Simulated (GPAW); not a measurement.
Crystal: Sc3Te.

```
Sc Te
1.0
     0.00000    3.56950    3.56950
     3.56950    0.00000    3.56950
     3.56950    3.56950    0.00000
Sc Te
3 1
Direct
  0.25000 0.25000 0.25000
  0.75000 0.75000 0.75000
  0.50000 0.50000 0.50000
  0.00000 0.00000 0.00000
```

The cell was built by a generator and needn't be a form met in nature.

* Program: GPAW 26.7.0
* Task: relaxation of cell and atoms
* Functional: PBE
* Dispersion: D4
* Potentials or basis: GPAW PAW data sets (gpaw-data 1.2.1)
* Cutoff: 600 eV
* Basis: pw
* k mesh: 5 × 5 × 5
* Occupations: fermi-dirac, width 0.05 eV
* Spin: no spin polarisation

At the start: pressure -2.9 GPa; volume 22.74 Å³/atom.

Task: How do energy, volume and symmetry change on relaxing?

Result: Over 4 steps the energy falls by 11.4 meV/atom and the volume is 21.63 Å³/atom (-4.9 %); space group Fm-3m (No. 225, to 0.05 Å).

Step by step:
| step | energy change (eV) | largest force (eV/Å) | pressure (GPa) | volume (Å³) |
| --- | --- | --- | --- | --- |
| 1 | 0.0000 | 0.0000 | -2.85 | 90.96 |
| 2 | -0.0072 | 0.0001 | -2.65 | 90.57 |
| 3 | -0.0447 | 0.0001 | 0.41 | 85.93 |
| 4 | -0.0454 | 0.0001 | -0.02 | 86.51 |

Final structure:
```cif
data_structure
_symmetry_space_group_name_H-M 'P 1'
_symmetry_Int_Tables_number 1
_cell_length_a 4.9643
_cell_length_b 4.9643
_cell_length_c 4.9643
_cell_angle_alpha 60.000
_cell_angle_beta 60.000
_cell_angle_gamma 60.000
_cell_volume 86.51
loop_
_atom_site_label
_atom_site_type_symbol
_atom_site_fract_x
_atom_site_fract_y
_atom_site_fract_z
_atom_site_occupancy
Sc1 Sc 0.25000 0.25000 0.25000 1
Sc2 Sc 0.75000 0.75000 0.75000 1
Sc3 Sc 0.50000 0.50000 0.50000 1
Te1 Te 0.00000 0.00000 0.00000 1
```

Caveat: the real-space grid changes only in steps as the cell moves; pairwise dispersion overbinds metals, which lowers pressure and volume.

Time and hardware: the PBE+D4 cell relaxation behind this (4 atoms in its input) took 3.1 min on one thread of Arm Neoverse V1. The host was shared, so the time is rough.
